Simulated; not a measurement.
# ZrTiSe3: a trial structure relaxed

Aim: relax a trial structure of ZrTiSe3 and see where it ends.

Program: an electronic-structure code. Level of theory: DFT PBE, scalar-relativistic, plane waves, PAW. These are calculated values, not measurements.

## (1) The system as given

The structure is orthorhombic, space group Cmmm (No. 65). The conventional cell has a = 6.413 Å, b = 6.490 Å, c = 4.568 Å, α = 90.00°, β = 90.00°, γ = 90.00°. Around Zr (site symmetry mmm) lie 6 Se at 2.28 Å. Ti (site symmetry mmm) is surrounded by 12 Se at 3.21 to 3.24 Å. Around Se (site symmetry mmm) lie 2 Zr at 2.28 Å and 4 Ti at 3.21 to 3.24 Å. Se (site symmetry 2/m) is surrounded by 2 Zr at 2.28 Å and 4 Ti at 3.23 Å.

Coordinates:

```
Zr Ti Se
1.0
     3.20627   -3.24497    0.00000
     3.20627    3.24497    0.00000
     0.00000    0.00000    4.56811
Zr Ti Se
1 1 3
Direct
  0.00000 0.00000 0.50000
  0.50000 0.50000 0.00000
  0.00000 0.00000 0.00000
  0.00000 0.50000 0.50000
  0.50000 0.00000 0.50000
```

Recipe of the guess: species swapped into a database cell of CaTiO3 (Cmmm, No. 65), with Ti on the Ca sites, Zr on the Ti sites and Se on the O sites. Its size is a rough estimate.

## (2) Probe: one point on a coarse mesh

input.yaml

```yaml
crystal:
  lattice:
    - [3.20626553, -3.24496817, 0.0]
    - [3.20626553, 3.24496817, 0.0]
    - [0.0, 0.0, 4.5681119]
  atoms:
    - { symbol: Zr, position: [0.0, 0.0, 0.5] }
    - { symbol: Ti, position: [0.5, 0.5, 0.0], spin: 1.0 }
    - { symbol: Se, position: [0.0, 0.0, 0.0] }
    - { symbol: Se, position: [0.0, 0.5, 0.5] }
    - { symbol: Se, position: [0.5, 0.0, 0.5] }
basis:
  ecutwfc: 420
kpoints:
  mp_grid: { grid: [4, 4, 4] }
hamiltonian:
  xc: pbe
scf:
  occupations: { method: gaussian, width: 0.1 }
  lower_state_search: "off"
output:
  forces: true
  stress: true
  eigenvalues: true
  populations: true
magnetization:
  spin_polarized: true
```

Started as:

```console
$ dft run input.yaml --threads 1 --pin off --max-ram 2560MiB --backend cpu --events-out ev --progress --plain --runs-dir out
```

Output, cut to the lines that bear on the results:

```text
[...]
SCF converged after 16 iterations
Magnetization: 1.7504 μB (36.8752 up, 35.1248 down)
Absolute magnetization: 2.3415 μB (∫|ρ↑−ρ↓|, with the PAW one-centre terms)
Spin contamination: 0.1443 ħ² per cell (⟨S²⟩ above its minimum at these occupations)
Per-site moments (μB) at R_I (Å): [(0.006587748542643273, 0.9408698446428669), (1.7728521065421647, 1.3225845311250002), (-0.061762702034003185, 0.9421730793749999), (-0.06115482356410839, 0.9408698446428669), (-0.061154823564108826, 0.9408698446428669)]
Free energy (F): -23087.478967 eV
[...]
E sigma→0 (E₀):  -23087.468576 eV
Entropy (-TS):   -0.020783 eV (-4.157 meV/atom)
Fermi energy:    13.720059 eV
[...]
--- Forces (eV/Å), atoms counted from 1 ---
  atom   1  Zr    -0.00000000     0.00000000     0.00000000
  atom   2  Ti    -0.00000000     0.00000000     0.00000000
  atom   3  Se    -0.00000000     0.00000000     0.00000000
  atom   4  Se     0.00000000     0.00000000     0.00000000
  atom   5  Se     0.00000000    -0.00000000     0.00000000
[...]
--- Stress (GPa, compression-positive) ---
       48.010807       0.000000       0.000000
        0.000000      48.727843       0.000000
        0.000000       0.000000      47.854645
  P = ⅓ Tr σ = 48.1978 GPa (481.978 kbar)
--- Band table (eV; the first three rows and the last of 42) ---
[...]
--- Löwdin populations: 5 sites ---
  site symbol       q [e]    m [muB]
     0     Zr     12.1652     0.0158
     1     Ti     11.1592     2.0647
     2     Se     16.1503    -0.1202
     3     Se     16.1456    -0.1193
     4     Se     16.1456    -0.1193
  spilling = 0.003251 (of n_electrons = 72.000000)
```

Run time: 42 s. Hardware: 1 thread of Intel Xeon at 2.50GHz (Skylake/Cascade Lake), shared host; peak memory 0.51 GiB.

Per atom:

```csv
atom,moment in the atom's sphere (μB),Löwdin electrons
Zr1,0.01,12.17
Ti2,1.77,11.16
Se3,-0.06,16.15
Se4,-0.06,16.15
Se5,-0.06,16.15
```

The Löwdin counts miss 0.23 of the 72 electrons, which the atomic orbitals do not span, so they are no charges.

The probe gives pressure 48.2 GPa, largest force 0.00 eV/Å, gap on this mesh none (metal). A guess like this is first relaxed loosely on the coarse mesh.

## (3) Rough relaxation on the coarse mesh

Changes to input.yaml since step 2:

```diff
@@ -27 +27,6 @@
   spin_polarized: true
+relax:
+  adjacent_minimum: "off"
+  f_tol: 0.04
+  max_steps: 70
+  cell: { stress_tol: 0.4 }
```

Started as:

```console
$ dft run input.yaml --threads 1 --pin off --max-ram 2560MiB --backend cpu --events-out ev --progress --plain --runs-dir out
```

Output:

```text
Warning: RAYON_NUM_THREADS=1 ignored (pool sized by the plan → 1); use --threads N
Engine: dft, x86_64-unknown-linux-gnu
Pseudopotentials: kind: paw
Pseudopotential: Zr, paw, valence charge 12, recommended cutoff 420 eV (normal), Zr.paw
Pseudopotential: Ti, paw, valence charge 12, recommended cutoff 420 eV (normal), Ti.paw
Pseudopotential: Se, paw, valence charge 16, recommended cutoff 420 eV (normal), Se.paw
Functional definition: PBE
  parameter kappa = 0.804
  parameter beta = 0.06672455060314922
  exchange = pbe_x(kappa = kappa, mu = beta*pi^2/3)
  correlation = pbe_c(beta = beta)
Crystal: 5 atoms, lattice volume = 95.055 Å³
Basis set: ecut = 420 eV, 1859 PW (Γ), exchange–correlation on 64×64×64 points (8 copies of the dense FFT grid, shifted against one another)
Bands: 44, of which v1, the nominal top of the filled ones, is band 36 counted from 1 (35 counted from 0)
Symmetry: 8 space group operations
Space group: Cmmm (ITA 65), of the structure as read, at distance tolerance 4.6e-5 Å
Magnetic group: BNS 65.481 (UNI 579), of the structure as read, at distance tolerance 4.6e-5 Å
k-points: 21 of 64
Non-local potential: Zr, projectors of the file, l = 0: 3, l = 1: 2, l = 2: 2, l = 3: 2
Non-local potential: Ti, projectors of the file, l = 0: 3, l = 1: 2, l = 2: 3, l = 3: 1
Non-local potential: Se, projectors of the file, l = 0: 2, l = 1: 2, l = 2: 3, l = 3: 1
PAW form: soft (Blöchl's): semilocal exchange-correlation on the pseudo side does not see the compensation charge
PAW one-centre angular grid: Zr, 590 points (default); XC on 64 Gauss nodes
PAW one-centre angular grid: Ti, 590 points (default); XC on 64 Gauss nodes
PAW one-centre angular grid: Se, 590 points (default); XC on 64 Gauss nodes
Initial density: superposition of atomic densities (chi_scale 0.1, normalization cell, long waves kept (reshape's long-wave potential 0.00 eV rms))
Starting moments: Σ|m| = 1 μB on 1 of 5 sites
Initial wavefunctions: pseudopotential atomic-orbital guess
Functional: x = pbe(κ = 0.804, μ = 0.2195149727645171), c = pbe(β = 0.06672455060314922)
SCF iter   1: F=—  HF=-23091.700034 eV  |F-HF|=—  |Δ(HF+E_count)|=         —  Δρ=9.34e-2 (↑9.34e-2 ↓4.32e-2)  dr2=2.57e1  dr2_m=1.15e0  M=2.369 μB ∫|m|=2.711 μB  β_m=1.00  ethr=3.10e-3  ⟨swp⟩=5.8  Hψ=7170  notcnv=0
preconditioner: auto → Kerker (q_TF=auto, 2.605 Å⁻¹)  [metal: Δε(μ)=0.011 eV  Ē_g=6.872 eV  σ=0.100 eV  W_gap=0.06  n_scr=26 (ndim 8)  ℏωp=19.4 eV  f_vac=0.000  D(μ)=5.37/eV (n_scr^D=56)]
spin=Collinear: Kerker preconditioning applied to the charge; magnetization (m = ρ↑ − ρ↓) channel mixes plain (no charge-response kernel on spin).
SCF iter   2: F=—  HF=-23088.891202 eV  |F-HF|=—  |Δ(HF+E_count)|=    2.81e0  Δρ=4.31e-2 (↑4.31e-2 ↓2.72e-2)  dr2=8.22e0  dr2_m=4.06e-1  M=1.740 μB ∫|m|=2.042 μB  β_m=0.30  ethr=3.10e-3  ⟨swp⟩=5.3  Hψ=12826  notcnv=0  defer=14
automatic band count: the SCF goes on with 51 bands, as 44 were too few: the levels above may hold too much charge
SCF iter   3: F=—  HF=-23088.124169 eV  |F-HF|=—  |Δ(HF+E_count)|=   7.67e-1  Δρ=2.01e-2 (↑1.90e-2 ↓2.01e-2)  dr2=2.72e0  dr2_m=3.31e-2  M=1.903 μB ∫|m|=2.297 μB  β_m=0.30  ethr=3.10e-3  ⟨swp⟩=2.0  Hψ=2827  notcnv=0  defer=241
SCF iter   4: F=—  HF=-23087.489826 eV  |F-HF|=—  |Δ(HF+E_count)|=   6.34e-1  Δρ=1.01e-2 (↑8.77e-3 ↓1.01e-2)  dr2=2.96e-1  dr2_m=2.96e-2  M=1.748 μB ∫|m|=2.268 μB  β_m=0.30  ethr=3.10e-3  ⟨swp⟩=2.5  Hψ=2827  notcnv=0  defer=241
SCF iter   5: F=—  HF=-23087.473903 eV  |F-HF|=—  |Δ(HF+E_count)|=   1.59e-2  Δρ=6.18e-3 (↑5.84e-3 ↓6.18e-3)  dr2=1.06e-1  dr2_m=1.59e-2  M=1.730 μB ∫|m|=2.292 μB  β_m=1.00  ethr=4.11e-4  ⟨swp⟩=2.0  Hψ=3286  notcnv=0  defer=255
SCF iter   6: F=—  HF=-23087.471466 eV  |F-HF|=—  |Δ(HF+E_count)|=   2.44e-3  Δρ=1.95e-3 (↑1.95e-3 ↓1.81e-3)  dr2=1.30e-2  dr2_m=5.30e-4  M=1.726 μB ∫|m|=2.323 μB  β_m=1.00  ethr=1.47e-4  ⟨swp⟩=2.0  Hψ=2928  notcnv=0  defer=255
SCF iter   7: F=—  HF=-23087.477011 eV  |F-HF|=—  |Δ(HF+E_count)|=   5.54e-3  Δρ=2.51e-3 (↑2.51e-3 ↓1.54e-3)  dr2=1.38e-2  dr2_m=1.12e-3  M=1.766 μB ∫|m|=2.378 μB  β_m=1.00  ethr=1.80e-5  ⟨swp⟩=2.0  Hψ=3714  notcnv=0  defer=255
SCF iter   8: F=—  HF=-23087.476540 eV  |F-HF|=—  |Δ(HF+E_count)|=   4.71e-4  Δρ=5.53e-4 (↑5.53e-4 ↓5.47e-4)  dr2=1.11e-3  dr2_m=5.91e-5  M=1.755 μB ∫|m|=2.375 μB  β_m=0.30  ethr=1.80e-5  ⟨swp⟩=2.0  Hψ=2272  notcnv=0  defer=255
SCF iter   9: F=—  HF=-23087.477283 eV  |F-HF|=—  |Δ(HF+E_count)|=   7.43e-4  Δρ=5.69e-4 (↑5.69e-4 ↓3.30e-4)  dr2=1.05e-4  dr2_m=1.18e-4  M=1.749 μB ∫|m|=2.368 μB  β_m=0.30  ethr=1.55e-6  ⟨swp⟩=2.0  Hψ=3390  notcnv=0  defer=253
Mixer restart at iter 9: flushing history
spin-set hold released at iteration 9 (site moments contracting): the magnetisation degrees of freedom join the quasi-Newton model from the next iteration; the mixer history was flushed
SCF iter  10: F=—  HF=-23087.477959 eV  |F-HF|=—  |Δ(HF+E_count)|=   6.76e-4  Δρ=4.97e-4 (↑4.97e-4 ↓2.29e-4)  dr2=6.09e-5  dr2_m=7.65e-5  M=1.750 μB ∫|m|=2.368 μB  β_m=0.65  ethr=1.45e-7  ⟨swp⟩=3.0  Hψ=3461  notcnv=0  defer=253
SCF iter  11: F=—  HF=-23087.478967 eV  |F-HF|=—  |Δ(HF+E_count)|=   1.01e-3  Δρ=5.96e-4 (↑5.96e-4 ↓7.42e-5)  dr2=4.50e-4  dr2_m=7.04e-5  M=1.746 μB ∫|m|=2.358 μB  β_m=0.65  ethr=8.46e-8  ⟨swp⟩=2.0  Hψ=3634  notcnv=0  defer=253
SCF iter  12: F=—  HF=-23087.479001 eV  |F-HF|=—  |Δ(HF+E_count)|=   3.47e-5  Δρ=3.39e-4 (↑3.39e-4 ↓3.62e-5)  dr2=3.66e-5  dr2_m=2.45e-5  M=1.751 μB ∫|m|=2.362 μB  β_m=0.82  ethr=8.46e-8  ⟨swp⟩=2.0  Hψ=3413  notcnv=0  defer=253
SCF iter  13: F=—  HF=-23087.478962 eV  |F-HF|=—  |Δ(HF+E_count)|=   3.94e-5  Δρ=1.62e-4 (↑1.62e-4 ↓2.65e-5)  dr2=2.89e-5  dr2_m=5.17e-6  M=1.749 μB ∫|m|=2.356 μB  β_m=0.76  ethr=5.09e-8  ⟨swp⟩=2.0  Hψ=3425  notcnv=0  defer=253
SCF iter  14: F=—  HF=-23087.478966 eV  |F-HF|=—  |Δ(HF+E_count)|=   4.41e-6  Δρ=4.82e-5 (↑4.82e-5 ↓1.52e-5)  dr2=4.84e-6  dr2_m=5.17e-7  M=1.750 μB ∫|m|=2.354 μB  β_m=0.88  ethr=4.01e-8  ⟨swp⟩=2.0  Hψ=3382  notcnv=0  defer=253
SCF iter  15: F=—  HF=-23087.478967 eV  |F-HF|=—  |Δ(HF+E_count)|=   4.65e-7  Δρ=1.21e-5 (↑1.21e-5 ↓6.26e-6)  dr2=4.16e-7  dr2_m=2.74e-8  M=1.750 μB ∫|m|=2.354 μB  β_m=0.94  ethr=6.72e-9  ⟨swp⟩=1.7  Hψ=1963  notcnv=0  defer=253
SCF iter  16: F=-23087.478967 eV  HF=-23087.478967 eV  |F-HF|=8.04e-9  |Δ(HF+E_count)|=   1.27e-7  Δρ=3.99e-6 (↑3.99e-6 ↓1.59e-6)  dr2=2.54e-8  dr2_m=3.47e-9  M=1.750 μB ∫|m|=2.354 μB  ethr=1.39e-10  ⟨swp⟩=8.5  Hψ=9210  notcnv=0
SCF 1 converged in 16 iterations: F = -23087.478967 eV  dr2 = 2.54e-8
relax step   1: F+E_penalty+E_count = -23087.47896700 eV  Δ(F+E_penalty+E_count) = +0.000e0 eV  max|allowed force component| = 1.311e-30 eV/Å  Δτ_max = 0.0000 Å  P = +48.198 GPa  Ω = 95.055 Å³  (16 SCF iters, dr2 threshold 1.00e-7 eV, accepted)
[... from here on, the SCF cycles and remarks between the steps are left out ...]
relax step   2: F+E_penalty+E_count = -23090.55086864 eV  Δ(F+E_penalty+E_count) = -3.072e0 eV  max|allowed force component| = 9.309e-30 eV/Å  Δτ_max = 0.0000 Å  P = +22.467 GPa  Ω = 109.488 Å³  energy of the carried Pulay correction = -3.656e-3 eV  (12 SCF iters, dr2 threshold 5.00e-7 eV, accepted)
relax step   3: F+E_penalty+E_count = -23091.93475937 eV  Δ(F+E_penalty+E_count) = -1.384e0 eV  max|allowed force component| = 8.141e-29 eV/Å  Δτ_max = 0.0000 Å  P = +6.802 GPa  Ω = 125.538 Å³  energy of the carried Pulay correction = -7.164e-3 eV  (13 SCF iters, dr2 threshold 5.00e-7 eV, accepted)
relax step   4: F+E_penalty+E_count = -23092.14779624 eV  Δ(F+E_penalty+E_count) = -2.130e-1 eV  max|allowed force component| = 2.086e-29 eV/Å  Δτ_max = 0.0000 Å  P = +1.527 GPa  Ω = 134.055 Å³  energy of the carried Pulay correction = -8.831e-3 eV  (11 SCF iters, dr2 threshold 5.00e-7 eV, accepted)
relax step   5: F+E_penalty+E_count = -23092.16112352 eV  Δ(F+E_penalty+E_count) = -1.333e-2 eV  max|allowed force component| = 9.072e-31 eV/Å  Δτ_max = 0.0000 Å  P = +0.138 GPa  Ω = 136.742 Å³  energy of the carried Pulay correction = -9.331e-3 eV  (9 SCF iters, dr2 threshold 5.00e-7 eV, accepted)
relax step   6: F+E_penalty+E_count = -23092.20730852 eV  Δ(F+E_penalty+E_count) = -4.618e-2 eV  max|allowed force component| = 9.466e-31 eV/Å  Δτ_max = 0.0000 Å  P = +0.751 GPa  Ω = 136.742 Å³  stress off target by 7.81e-1 GPa  SCF on the basis re-selected at this cell (its energy is not comparable with the rows above)  (9 SCF iters)
relax step   7: F+E_penalty+E_count = -23092.21116508 eV  Δ(F+E_penalty+E_count) = -3.857e-3 eV  max|allowed force component| = 1.952e-29 eV/Å  Δτ_max = 0.0000 Å  P = +0.075 GPa  Ω = 138.292 Å³  energy of the carried Pulay correction = -1.808e-4 eV  (8 SCF iters, dr2 threshold 5.00e-7 eV, accepted)
relax step   8: F+E_penalty+E_count = -23092.21133617 eV  Δ(F+E_penalty+E_count) = -1.711e-4 eV  max|allowed force component| = 2.122e-29 eV/Å  Δτ_max = 0.0000 Å  P = +0.073 GPa  Ω = 138.292 Å³  stress off target by 8.87e-2 GPa  SCF on the basis re-selected at this cell (its energy is not comparable with the rows above)  (7 SCF iters)
basis re-selected at this cell: Δ(F+E_penalty+E_count) = -1.711e-4 eV, ΔP = -0.002 GPa vs the last step (what re-selecting the basis moved, of the pressure what is left beyond the Pulay correction that the steps carried, after the strain that the cell walked since its last selection, with what the two solves' SCF thresholds leave and, on support functions, any second-order correction that the steps lacked; it is no measure of the basis error at this ecutwfc). This SCF's stress stands 8.87e-2 GPa from its target on what of the cell is left free (relax.cell.stress_tol is 4.00e-1 GPa) and its largest allowed force component is 2.12e-29 eV/Å (relax.f_tol is 4.00e-2 eV/Å): within both
SCF converged after 7 iterations
Magnetization: 1.9106 μB (36.9553 up, 35.0447 down)
Absolute magnetization: 2.5569 μB (∫|ρ↑−ρ↓|, with the PAW one-centre terms)
Spin contamination: 0.1909 ħ² per cell (⟨S²⟩ above its minimum at these occupations)
Per-site moments (μB) at R_I (Å): [(0.023671473191057314, 1.0665726598238199), (2.0290565601191863, 1.5041731659578184), (-0.07697457676780371, 1.0665726598238199), (-0.07702968095463165, 1.0665885149669894), (-0.07702968095463128, 1.0665885149669896)]
Free energy (F): -23092.211336 eV
Harris-Foulkes:  -23092.211336 eV  (|F-HF|=3.29e-9)
Internal energy: -23092.189874 eV  (E = F + TS)
E sigma→0 (E₀):  -23092.200605 eV
Entropy (-TS):   -0.021462 eV (-4.292 meV/atom)
Fermi energy:    8.035050 eV
--- Per-component energies (eV) ---
  E_band       = -1547.445885
  E_kinetic    = 958.444670
  E_local      = -9832.958025  (includes V_loc(G=0)·N_el)
  E_nonlocal   = -1695.459834
  E_hartree    = 4610.908963
  E_xc         = -569.688194
  E_vxc        = -604.398715  (∫ρ·V_xc dr)
  E_paw        = -9736.478829  (= ΣΔE_a)
  E_vpaw       = 405.108130  (= ΣTr[D̂ρ^β])
  E_aug_tail   = -0.001543  (compensation charges beyond the density's cutoff)
  E_ewald      = -6826.957081
  E_smearing   = -0.021462  (= −TS)
  E_closure    = -0.000000  (closes the sum)
  Σ components = -23092.211336   (vs F -23092.211336, Δ=0.00e0)
--- Forces (eV/Å), atoms counted from 1 ---
  atom   1  Zr    -0.00000000     0.00000000     0.00000000
  atom   2  Ti     0.00000000     0.00000000     0.00000000
  atom   3  Se    -0.00000000     0.00000000     0.00000000
  atom   4  Se     0.00000000    -0.00000000     0.00000000
  atom   5  Se    -0.00000000    -0.00000000     0.00000000
  max |Σ_I F_I| component: 2.01e-29 eV/Å
--- Stress (GPa, compression-positive) ---
        0.088703       0.000000       0.000000
        0.000000       0.057060       0.000000
        0.000000       0.000000       0.074149
  P = ⅓ Tr σ = 0.0733 GPa (0.733 kbar)
--- Band table (eV; the first three rows and the last of 42) ---
  k-point 0 ↑: bands = ["-50.3682", "-41.5738", "-39.1951", "-39.1950", "-39.1950", "-39.1947", "-39.1947", "-39.1940", "-39.1900", "-39.1899", "-39.1815", "-39.1811", "-39.1808", "-39.1807", "-39.1796", "-39.1793", "-39.1787", "-26.6544", "-26.6535", "-26.6525", "-19.6574", "-19.6573", "-19.6570", "-5.3140", "-4.2871", "-4.2869", "4.4407", "4.4451", "4.4494", "6.7280", "6.7424", "6.7559", "7.2547", "7.2549", "7.3736", "7.3865", "7.4005", "7.6881", "7.6975", "7.7090", "7.7890", "8.5589", "8.5645", "8.5693", "10.2707", "10.2707", "13.3842", "13.6648", "13.6649", "14.7325", "14.7590"]
[... 3 lines left out ...]
--- Relaxed structure (6 steps of the walk, 6 accepted, 2 SCFs on fresh bases) ---
  F+E_penalty+E_count = -23092.21133617 eV   max|allowed force component| = 2.122e-29 eV/Å   (the final SCF, on the basis selected at the relaxed cell)
  cell:  # Å, volume = 138.2915 Å³
    - [3.646480402321984, -3.6668678755515005, 0.0]
    - [3.646480402321984, 3.6668678755515005, 0.0]
    - [0.0, 0.0, 5.171261380963975]
  atoms:
    - { symbol: Zr, position: [-3.865822551794307e-36, 8.746323137828518e-36, 0.5] }
    - { symbol: Ti, position: [0.5, 0.5, 0.0] }
    - { symbol: Se, position: [-4.3351014542975965e-36, 8.277044235325229e-36, 0.0] }
    - { symbol: Se, position: [0.0, 0.5, 0.5] }
    - { symbol: Se, position: [0.5, 0.0, 0.5] }
--- Löwdin populations: 5 sites ---
  site symbol       q [e]    m [muB]
     0     Zr     11.4554     0.0527
     1     Ti     10.9708     2.2154
     2     Se     16.4648    -0.1241
     3     Se     16.4648    -0.1242
     4     Se     16.4648    -0.1242
  spilling = 0.002492 (of n_electrons = 72.000000)
```

It took 4.4 min on 1 thread of Intel Xeon at 2.50GHz (Skylake/Cascade Lake), shared host; peak memory 0.61 GiB.

Step by step:

| step | E - E(step 1) (eV/cell) | largest force component (eV/Å) | pressure (GPa) | volume (Å³) |
| --- | --- | --- | --- | --- |
| 1 | 0.0000 | 0.0000 | 48.20 | 95.06 |
| 2 | -3.0719 | 0.0000 | 22.47 | 109.49 |
| 3 | -4.4558 | 0.0000 | 6.80 | 125.54 |
| 4 | -4.6688 | 0.0000 | 1.53 | 134.06 |
| 5 | -4.6822 | 0.0000 | 0.14 | 136.74 |
| 6 | -4.7283 | 0.0000 | 0.75 | 136.74 |
| 7 | -4.7322 | 0.0000 | 0.08 | 138.29 |
| 8 | -4.7324 | 0.0000 | 0.07 | 138.29 |

Step 1 is the start. Steps 6, 8 each repeat the geometry before them on a plane-wave basis chosen anew, so the energy can jump there without any move.

Lengths and angles in the start's conventional setting:

|  | before | after | change |
| --- | --- | --- | --- |
| a (Å) | 6.413 | 7.293 | +13.7 % |
| b (Å) | 6.490 | 7.334 | +13.0 % |
| c (Å) | 4.568 | 5.171 | +13.2 % |
| volume (Å³/atom) | 19.01 | 27.66 | +45.5 % |
| shortest distance (Å) | 2.281 | 2.586 | +13.4 % |
| space group (0.01 Å) | Cmmm | Cmmm | same |

The run keeps the 8 symmetry operations of the start, so it could not have lowered the symmetry.

By site:

```csv
atom,moment in the atom's sphere (μB),Löwdin electrons
Zr1,0.02,11.46
Ti2,2.03,10.97
Se3,-0.08,16.46
Se4,-0.08,16.46
Se5,-0.08,16.46
```

The Löwdin counts miss 0.18 of the 72 electrons, which the atomic orbitals do not span, so they are no charges.

[end of part 1 of 2]
